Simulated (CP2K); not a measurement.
**GeH3O2 (SMILES [OH][GeH][OH]), run twice**

Wanted: energy and forces of GeH3O2, GFN2-xTB.

Program for the calculation: CP2K 2026.2.

**1. The structure to begin with**

GeH3O2: 6 atoms, total charge 0, spin state doublet. SMILES: `[OH][GeH][OH]`. Geometry: a GFN2-xTB relaxation, a rough one for these elements and not checked as a minimum. This is one conformer, not always the lowest.

Bond lengths: O1–Ge2 1.802 Å, Ge2–O3 1.766 Å, O1–H4 0.953 Å, Ge2–H5 1.655 Å, O3–H6 0.955 Å. Angles: O1–Ge2–O3 98.8°, O1–Ge2–H5 104.8°, O3–Ge2–H5 99.9°, Ge2–O1–H4 119.3°, Ge2–O3–H6 114.7°.

**2. First attempt**

run.inp

```
&FORCE_EVAL
  METHOD QS
  &DFT
    CHARGE 0
    MULTIPLICITY 2
    UKS T
    ! Quickstep
    &QS
      METHOD XTB
      EPS_DEFAULT 1.0E-10
      &XTB
        GFN_TYPE TBLITE
        &TBLITE
          METHOD GFN2
        &END TBLITE
        CHECK_ATOMIC_CHARGES F
      &END XTB
    &END QS
    &POISSON
      PERIODIC NONE
      POISSON_SOLVER ANALYTIC
    &END POISSON
    ! self-consistent field
    &SCF
      SCF_GUESS ATOMIC
      EPS_SCF 1.0E-07
      MAX_SCF 93
      ADDED_MOS 2
      &DIAGONALIZATION
        ALGORITHM STANDARD
      &END DIAGONALIZATION
      &MIXING
        METHOD DIRECT_P_MIXING
        ALPHA 0.4
      &END MIXING
    &END SCF
    ! extra output
    &PRINT
      &MOMENTS
        PERIODIC F
        REFERENCE COM
        MAX_MOMENT 1
      &END MOMENTS
      &MO ON
        ENERGIES T
        OCCUPATION_NUMBERS T
        NDIGITS 6
        &EACH
          QS_SCF 0
        &END EACH
        ADD_LAST NUMERIC
      &END MO
      &HIRSHFELD OFF
      &END HIRSHFELD
    &END PRINT
  &END DFT
  ! structure
  &SUBSYS
    &CELL
      ABC [angstrom] 15.5 15.1 14.7
      PERIODIC NONE
    &END CELL
    &COORD
      O     -1.894526    -1.374379    -0.517331
      Ge     0.919314     0.423242    -1.187164
      O      2.357547     0.256115     1.819013
      H     -3.095504    -1.651734    -1.830691
      H     -0.017971     3.407327    -1.167416
      H      1.731121    -1.060590     2.883590
    &END COORD
    &TOPOLOGY
      &CENTER_COORDINATES
      &END CENTER_COORDINATES
    &END TOPOLOGY
  &END SUBSYS
  &PRINT
    &FORCES ON
    &END FORCES
  &END PRINT
&END FORCE_EVAL
&GLOBAL
  PROJECT run
  RUN_TYPE ENERGY_FORCE
  PRINT_LEVEL MEDIUM
&END GLOBAL
```

Run with:

```bash
$ OMP_NUM_THREADS=1 cp2k.psmp run.inp > run.out
```

What it wrote:

```text
CP2K| version string:                                       CP2K version 2026.2
 CP2K| Input file name                                                   run.inp

 GLOBAL| Basis set file name                                           BASIS_SET
 GLOBAL| Potential file name                                           POTENTIAL
 GLOBAL| Coordinate file name                                      __STD_INPUT__
 GLOBAL| Method name                                                        CP2K
 GLOBAL| Project name                                                        run
 GLOBAL| Run type                                                   ENERGY_FORCE
 GLOBAL| FFT library                                                       FFTW3
 GLOBAL| Diagonalization library                                       ScaLAPACK
 GLOBAL| Global print level                                               MEDIUM
 GLOBAL| Total number of message passing processes                             1
 GLOBAL| Number of threads for this process                                    1
 GLOBAL| CPU model name                                                  UNKNOWN

[... 49 lines left out ...]
 xTB| tblite SCC mixer min weight:                                     1.000E+00
[... 1 line left out ...]
 xTB| tblite SCC mixer weight factor:                                  1.000E-02
[... 226 lines left out ...]
  Core Hamiltonian energy:                                    -11.18477835501182
[... 1 line left out ...]
  Electrostatic energy:                                         1.24491542060317
[... 1 line left out ...]
  Non-self consistent dispersion energy:                        0.00000449250226
[... 2 lines left out ...]
  Fermi energy:                                                -0.41936850922158
[... 1 line left out ...]
  Total energy:                                                -9.95783868337422
  Total energy (extrapolated to T->0):                         -9.95783694452737

 *******************************************************************************
 *   ___                                                                       *
 *  /   \                                                                      *
 * [ABORT]                                                                     *
 *  \___/     SCF run NOT converged. To continue the calculation regardless,   *
 *    |             please set the keyword IGNORE_CONVERGENCE_FAILURE.         *
 *  O/|                                                                        *
 * /| |                                                                        *
 * / \                                                            qs_scf.F:702 *
 *******************************************************************************

 ===== Routine Calling Stack =====

            4 scf_env_do_scf
            3 qs_energies
            2 qs_forces
            1 CP2K

Program received signal SIGABRT: Process abort signal.

Backtrace for this error:
#0  0x51c7bb86f957 in ???
#1  0x51c7dc124cac in __pthread_kill_implementation
#2  0x51c7dc0cbfb7 in raise
#3  0x51c7dc0b5d37 in abort
#4  0x51c7bbf42d83 in ???
#5  0x51c7bbf44297 in ???
#6  0x51c7bce199ab in ???
#7  0x51c7bce23c7b in ???
#8  0x51c7bcc9555b in ???
#9  0x51c7bbb24d13 in ???
#10  0x51c7bb91a0cf in ???
#11  0x51c7bc1f745f in ???
#12  0x51c7bc1f9d0b in ???
#13  0x51c7bb910db3 in ???
#14  0x51c7bb90ef13 in ???
#15  0x51c7dc0b6573 in __libc_start_call_main
#16  0x51c7dc0b6657 in __libc_start_main_impl
#17  0x51c7bb90f06f in ???
#18  0xffffffffffffffff in ???
```

It took 0.71 s on 1 thread of Arm Neoverse N1, shared host; peak memory 0.14 GiB.

**3. Reading the log**

No converged result was reached.

The log says `\___/     SCF run NOT converged. To continue the calculation regardless,`. What is wrong: numbers in bohr are read as ångström, which stretches the molecule by 1.89. As the program read them, the closest atoms are 1.80 Å apart, against 0.95 Å in the sound input.

**4. The mended input**

molecule.xyz

```xyz
6

O     -1.002540    -0.727290    -0.273760
Ge     0.486480     0.223970    -0.628220
O      1.247560     0.135530     0.962580
H     -1.638070    -0.874060    -0.968760
H     -0.009510     1.803080    -0.617770
H      0.916070    -0.561240     1.525930
```

mol.inp

```
&GLOBAL
  PROJECT_NAME mol
  RUN_TYPE ENERGY_FORCE
  PRINT_LEVEL MEDIUM
&END GLOBAL

&FORCE_EVAL
  METHOD Quickstep
  &DFT
    CHARGE 0
    MULTIPLICITY 2
    UNRESTRICTED_KOHN_SHAM T
    # Quickstep
    &QS
      METHOD XTB
      EPS_DEFAULT 1.0E-10
      &XTB
        GFN_TYPE TBLITE
        &TBLITE
          METHOD GFN2
        &END TBLITE
        CHECK_ATOMIC_CHARGES F
      &END XTB
    &END QS
    # no periodic images
    &POISSON
      PERIODIC NONE
      POISSON_SOLVER ANALYTIC
    &END POISSON
    # self-consistent field
    &SCF
      SCF_GUESS CORE
      EPS_SCF 1.0E-07
      MAX_SCF 52
      ADDED_MOS 2
      &DIAGONALIZATION
        ALGORITHM STANDARD
      &END DIAGONALIZATION
      &MIXING
        METHOD DIRECT_P_MIXING
        ALPHA 0.1
      &END MIXING
    &END SCF
    &PRINT
      &MOMENTS
        PERIODIC F
        REFERENCE COM
        MAX_MOMENT 1
      &END MOMENTS
      &MO ON
        ENERGIES T
        OCCUPATION_NUMBERS T
        NDIGITS 6
        &EACH
          QS_SCF 0
        &END EACH
        ADD_LAST NUMERIC
      &END MO
      &HIRSHFELD OFF
      &END HIRSHFELD
    &END PRINT
  &END DFT
  # atoms, cell and kinds
  &SUBSYS
    &CELL
      ABC [angstrom] 12.9 12.7 12.5
      PERIODIC NONE
    &END CELL
    &TOPOLOGY
      COORD_FILE_NAME molecule.xyz
      COORD_FILE_FORMAT XYZ
      &CENTER_COORDINATES
      &END CENTER_COORDINATES
    &END TOPOLOGY
  &END SUBSYS
  # extra output
  &PRINT
    &FORCES ON
    &END FORCES
  &END PRINT
&END FORCE_EVAL
```

Run with:

```bash
$ OMP_NUM_THREADS=1 cp2k.psmp -i mol.inp -o mol.out
```

What it wrote:

```text
CP2K| version string:                                       CP2K version 2026.2
[...]
 GLOBAL| Method name                                                        CP2K
[...]
 GLOBAL| Run type                                                   ENERGY_FORCE
[...]
                             - Atoms:                                          6
[...]
                             - Spherical basis functions:                     20
[...]
 Number of electrons:                                                         10
[...]
  *** SCF run converged in    20 steps ***
[...]
  Fermi energy:                                                -0.35443685597823
[...]
 TB_DIPOLE| Moment [Debye]         -0.64037090      -0.17425805      -1.67215210
 TB_DIPOLE| Derivative [a.u.]       0.00000000       0.00000000       0.00000000
[...]
 ENERGY| Total FORCE_EVAL ( QS ) energy [hartree]            -11.611450892713256
 FORCES| Atomic forces [hartree/bohr]
 FORCES|   Atom     x               y               z               |f|
 FORCES|      1 -3.46641361E-04  1.75306989E-04  6.51257861E-04   7.58307046E-04
 FORCES|      2  2.79932905E-03 -4.83954107E-03 -1.82487785E-03   5.88112064E-03
 FORCES|      3 -6.04539483E-04 -1.36659845E-04 -1.59821993E-04   6.40067941E-04
 FORCES|      4  7.81169686E-05 -7.90551713E-05  4.15355851E-05   1.18647317E-04
 FORCES|      5 -1.82640152E-03  4.76190881E-03  7.78704536E-04   5.15925370E-03
 FORCES|      6 -9.98636524E-05  1.18040288E-04  5.13201857E-04   5.35987318E-04
 FORCES| Sum     6.61363325E-17  9.39190132E-18  4.21754645E-17
 FORCES| Total atomic force                                       7.89999500E-17
[...]
```

It took 0.51 s on 1 thread of Arm Neoverse N1, shared host; peak memory 0.14 GiB.

**5. Outcome**

Level: GFN2-xTB.

| quantity | value |
| --- | --- |
| total energy | -11.61145 Eh |
| dipole moment (from atomic charges alone) | 1.80 D |
| HOMO energy (highest over α and β) | -9.96 eV |
| LUMO energy (lowest over α and β) | -9.33 eV |
| largest force on an atom | 0.302 eV/Å |

In words: Mulliken charges run from -0.49 on O1 to +0.34 on Ge2. The largest force is 0.30 eV/Å: the shape isn't a stationary point for this species at this level.
